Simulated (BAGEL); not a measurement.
# CH5B2N (SMILES BB1CN1): B3LYP/6-31G(d) (density fitting with qzvpp-jkfit, spherical functions)

What is the energy change on altering one bond length of CH5B2N at B3LYP/6-31G* (density fitting with qzvpp-jkfit, spherical functions)? 

The results are computed with BAGEL 1.2.2.

### 1 The system as given

The species is CH5B2N (9 atoms), typed as a singlet with charge 0. As SMILES, `BB1CN1`. Geometry: relaxed at PBE0-D4/def2-TZVP.

Bond lengths: B1–B2 1.632 Å, B2–C3 1.590 Å, B2–N4 1.356 Å, C3–N4 1.443 Å, B1–H5 1.198 Å, B1–H6 1.197 Å, C3–H7 1.088 Å, C3–H8 1.090 Å, N4–H9 1.003 Å. Some angles: B1–B2–C3 146.8°, B1–B2–N4 155.1°, C3–B2–N4 58.0°, B2–C3–N4 52.8°, B2–N4–C3 69.2°, B2–B1–H5 121.0°, B2–B1–H6 122.0°, B2–C3–H7 121.4°, B2–C3–H8 118.9°, N4–C3–H7 116.7°.

### 2 The energy at B3LYP/6-31G(d) (density fitting with qzvpp-jkfit, spherical functions)

Input file job.json:

```json
{ "bagel": [

{
  "title": "molecule",
  "basis": "6-31gs.json",
  "df_basis": "qzvpp-jkfit",
  "angstrom": "true",
  "geometry": [
    { "atom": "B", "xyz": [      -0.727500,       1.327800,      -0.994400 ] },
    { "atom": "B", "xyz": [      -0.166400,       0.197400,       0.041000 ] },
    { "atom": "C", "xyz": [       0.575300,      -1.198500,       0.211800 ] },
    { "atom": "N", "xyz": [       0.142600,      -0.307600,       1.260600 ] },
    { "atom": "H", "xyz": [       0.018000,       2.098200,      -1.529000 ] },
    { "atom": "H", "xyz": [      -1.879100,       1.377000,      -1.318200 ] },
    { "atom": "H", "xyz": [       0.039400,      -2.141000,       0.119200 ] },
    { "atom": "H", "xyz": [       1.640700,      -1.259400,      -0.010100 ] },
    { "atom": "H", "xyz": [       0.445400,      -0.140300,       2.202200 ] }
  ]
},

{
  "title": "ks",
  "xc_func": "b3lyp",
  "charge": 0
},

{
  "title": "print",
  "file": "orbitals.molden",
  "orbitals": "true"
}

]}
```

The basis set 6-31G* is read from a file made from the Basis Set Exchange's data (not shown).

The run is started by

```console
BAGEL_NUM_THREADS=1 BAGEL job.json > job.out
```

Standard output:

```text
* using 1 threads per process

  ===============================================================
  ===============================================================

  *** Geometry ***

  { "atom" : "B", "xyz" : [     -1.374776,      2.509178,     -1.879144 ] },
  { "atom" : "B", "xyz" : [     -0.314450,      0.373032,      0.077479 ] },
  { "atom" : "C", "xyz" : [      1.087159,     -2.264837,      0.400244 ] },
  { "atom" : "N", "xyz" : [      0.269475,     -0.581280,      2.382189 ] },
  { "atom" : "H", "xyz" : [      0.034015,      3.965023,     -2.889391 ] },
  { "atom" : "H", "xyz" : [     -3.550984,      2.602153,     -2.491037 ] },
  { "atom" : "H", "xyz" : [      0.074455,     -4.045904,      0.225255 ] },
  { "atom" : "H", "xyz" : [      3.100474,     -2.379921,     -0.019086 ] },
  { "atom" : "H", "xyz" : [      0.841684,     -0.265129,      4.161555 ] },

  Number of auxiliary basis functions:      392

  Since a DF basis is specified, we compute 2- and 3-index integrals:
    o Being stored without compression. Storage requirement is 0.014 GB

  Number of basis functions:       66
  Number of electrons      :       28

    * METHOD: MOLECULE                             0.14

  *** Kohn-Sham DFT ***

    * Removing 16507 points whose weight is below 1.00e-10
    * Grid points: 117647

  === Nuclear Repulsion ===
    90.4421771827

       - DIIS with orbital gradients will be used.

  === KS iteration (b3lyp / 6-31gs.json) ===
      0       -113.62382710          0.16026067           0.27
      1        -85.20814542          0.13213715           0.26
      2        -85.49889609          0.19460634           0.34
      3       -128.66556103          0.14282991           0.27
      4       -130.45178698          0.13593494           0.27
      5       -131.43139967          0.14110074           0.27
      6       -131.37932034          0.13347935           0.27
      7        -86.52982821          0.14688917           0.27
      8       -132.78063222          0.12028811           0.31
      9       -138.09766821          0.10396484           0.28
     10       -138.19363957          0.12562394           0.27
     11       -139.02372896          0.12840725           0.27
     12       -138.12902366          0.11054240           0.27
     13        -88.63503423          0.15099519           0.27
     14       -139.99583153          0.12832866           0.27
     15       -136.34206712          0.12476690           0.27
     16       -137.77944149          0.11761018           0.27
     17       -137.70346305          0.11839422           0.27
     18       -129.79479774          0.12219317           0.27
     19        -86.77957751          0.13775930           0.27
     20       -144.17145425          0.06366843           0.27
     21       -144.05493566          0.06408729           0.26
     22       -143.07007369          0.08612848           0.26
     23       -143.56602615          0.07231744           0.27
     24       -140.69169703          0.11310979           0.26
     25       -141.74834173          0.10019166           0.27
     26       -145.46630844          0.01269432           0.27
     27       -145.48412097          0.00946996           0.26
     28       -145.50727623          0.00207039           0.26
     29       -145.50844669          0.00067170           0.26
     30       -145.50856696          0.00025880           0.29
     31       -145.50858536          0.00002727           0.28
     32       -145.50858553          0.00001793           0.27
     33       -145.50858560          0.00000342           0.27
     34       -145.50858561          0.00000160           0.27
     35       -145.50858561          0.00000069           0.27
     36       -145.50858561          0.00000013           0.27
     37       -145.50858561          0.00000005           0.27
     38       -145.50858561          0.00000002           0.27
     39       -145.50858561          0.00000001           0.27
    * SCF iteration converged.

    * Permanent dipole moment:
           (   -0.295903,     0.096138,    -0.521294) a.u.

    * METHOD: KS                                  11.43

    * METHOD: PRINT                                0.01

  ===============================================================
```

Wall time 12 s (1 thread of Intel Xeon Platinum 8488C (Sapphire Rapids), shared host); peak memory 0.35 GiB.

### 3 The distorted shape, same level

Input file dft.json:

```json
{ "bagel" : [

{
  "title" : "molecule",
  "basis" : "6-31gs.json",
  "df_basis" : "qzvpp-jkfit",
  "angstrom" : true,
  "geometry" : [
    { "atom" : "B", "xyz" : [       0.654431,       1.268760,      -0.605837 ] },
    { "atom" : "B", "xyz" : [       1.215531,       0.138360,       0.429563 ] },
    { "atom" : "C", "xyz" : [       1.957231,      -1.257540,       0.600363 ] },
    { "atom" : "N", "xyz" : [       1.524531,      -0.366640,       1.649163 ] },
    { "atom" : "H", "xyz" : [       1.399931,       2.039160,      -1.140437 ] },
    { "atom" : "H", "xyz" : [      -1.879100,       1.377000,      -1.318200 ] },
    { "atom" : "H", "xyz" : [       1.421331,      -2.200040,       0.507763 ] },
    { "atom" : "H", "xyz" : [       3.022631,      -1.318440,       0.378463 ] },
    { "atom" : "H", "xyz" : [       1.827331,      -0.199340,       2.590763 ] }
  ]
},

{
  "title" : "ks",
  "xc_func" : "b3lyp"
},

{
  "title" : "print",
  "file" : "orbitals.molden",
  "orbitals" : true
}

]}
```

The basis set 6-31G* is read from a file made from the Basis Set Exchange's data (not shown).

The run is started by

```console
BAGEL_NUM_THREADS=1 BAGEL dft.json > dft.out
```

Standard output:

```text
* using 1 threads per process

  ===============================================================
  ===============================================================

  *** Geometry ***

  { "atom" : "B", "xyz" : [      1.236695,      2.397609,     -1.144866 ] },
  { "atom" : "B", "xyz" : [      2.297021,      0.261463,      0.811756 ] },
  { "atom" : "C", "xyz" : [      3.698631,     -2.376406,      1.134522 ] },
  { "atom" : "N", "xyz" : [      2.880946,     -0.692849,      3.116466 ] },
  { "atom" : "H", "xyz" : [      2.645486,      3.853454,     -2.155114 ] },
  { "atom" : "H", "xyz" : [     -3.550984,      2.602153,     -2.491037 ] },
  { "atom" : "H", "xyz" : [      2.685926,     -4.157473,      0.959533 ] },
  { "atom" : "H", "xyz" : [      5.711945,     -2.491491,      0.715191 ] },
  { "atom" : "H", "xyz" : [      3.453155,     -0.376698,      4.895833 ] },

  Number of auxiliary basis functions:      392

  Since a DF basis is specified, we compute 2- and 3-index integrals:
    o Being stored without compression. Storage requirement is 0.014 GB

  Number of basis functions:       66
  Number of electrons      :       28

    * METHOD: MOLECULE                             0.14

  *** Kohn-Sham DFT ***

    * Removing 15553 points whose weight is below 1.00e-10
    * Grid points: 118601

  === Nuclear Repulsion ===
    88.2731024542

       - DIIS with orbital gradients will be used.

  === KS iteration (b3lyp / 6-31gs.json) ===
      0       -114.24030671          0.16012257           0.27
      1        -87.93248999          0.12682734           0.27
      2        -86.65482195          0.19187541           0.33
      3       -128.79415979          0.14602094           0.27
      4       -130.41720048          0.14002832           0.34
      5       -131.19494071          0.14371017           0.27
      6       -131.21773671          0.13650721           0.26
      7        -89.15763882          0.13242049           0.26
      8       -131.01748515          0.13272297           0.26
      9       -135.77004879          0.12258183           0.26
     10       -132.13444558          0.12207505           0.26
     11       -136.11724549          0.12160725           0.27
     12       -134.16737280          0.12732335           0.27
     13        -90.37048373          0.13771269           0.26
     14       -137.06622825          0.10916210           0.26
     15       -137.44393372          0.11816756           0.26
     16       -132.46269803          0.12972103           0.27
     17       -134.93600987          0.12023796           0.27
     18       -135.95878816          0.11708846           0.26
     19        -90.37820166          0.12915516           0.26
     20       -132.05772918          0.12073095           0.26
     21       -135.87307246          0.12458009           0.26
     22       -135.69903143          0.12386221           0.26
     23       -133.04842394          0.12117641           0.26
     24       -133.97561826          0.11828490           0.26
     25        -89.80508628          0.12645642           0.27
     26       -132.89129761          0.11989756           0.26
     27       -132.89222299          0.12560477           0.26
     28       -134.07022536          0.14240597           0.26
     29       -134.56387677          0.13219248           0.26
     30       -134.54039821          0.12588585           0.27
     31        -90.88225154          0.14636136           0.26
     32       -133.96396495          0.10812826           0.26
     33       -140.40864947          0.08227897           0.26
     34       -144.86398636          0.03515620           0.26
     35       -144.33217631          0.03986594           0.26
     36       -145.18282925          0.01903172           0.26
     37       -145.28111580          0.01089514           0.26
     38       -145.29709524          0.00949442           0.26
     39       -145.33591954          0.00473678           0.26
     40       -145.34643914          0.00256007           0.26
     41       -145.34826771          0.00051267           0.27
     42       -145.34834700          0.00035073           0.27
     43       -145.34838708          0.00005405           0.26
     44       -145.34838804          0.00002551           0.26
     45       -145.34838820          0.00000905           0.26
     46       -145.34838823          0.00000151           0.26
     47       -145.34838823          0.00000062           0.27
     48       -145.34838823          0.00000045           0.26
     49       -145.34838823          0.00000014           0.26
     50       -145.34838823          0.00000004           0.26
     51       -145.34838823          0.00000001           0.27
    * SCF iteration converged.

    * Permanent dipole moment:
           (   -1.177920,     0.270366,    -0.843526) a.u.

    * METHOD: KS                                  14.43

    * METHOD: PRINT                                0.01

  ===============================================================
```

It took 15 s on 1 thread of Intel Xeon Platinum 8488C (Sapphire Rapids), shared host; peak memory 0.35 GiB.

### 4 Outcome

Level: B3LYP/6-31G* (density fitting with qzvpp-jkfit, spherical functions).

```
                                                         quantity          value
                                        first shape: total energy  -145.50859 Eh
                                       first shape: dipole moment         1.54 D
                                         first shape: HOMO energy       -6.98 eV
                                         first shape: LUMO energy       -1.55 eV
                                       first shape: HOMO–LUMO gap        5.43 eV
                                    distorted shape: total energy  -145.34839 Eh
                                   distorted shape: dipole moment         3.75 D
                                     distorted shape: HOMO energy       -6.08 eV
                                     distorted shape: LUMO energy       -2.68 eV
                                   distorted shape: HOMO–LUMO gap        3.40 eV
energy change with the B1–H6 bond stretched from 1.197 to 2.634 Å       4.359 eV
```

In words: One bond (distorted shape) is far stretched, which a spin-restricted single reference describes badly; a broken-symmetry solution may lie lower. With the B1–H6 bond stretched from 1.197 to 2.634 Å the energy rises by 4.36 eV (101 kcal/mol). The first shape isn't relaxed at this level, so the change isn't measured from a minimum. A restricted reference can't describe the breaking bond well at this length.
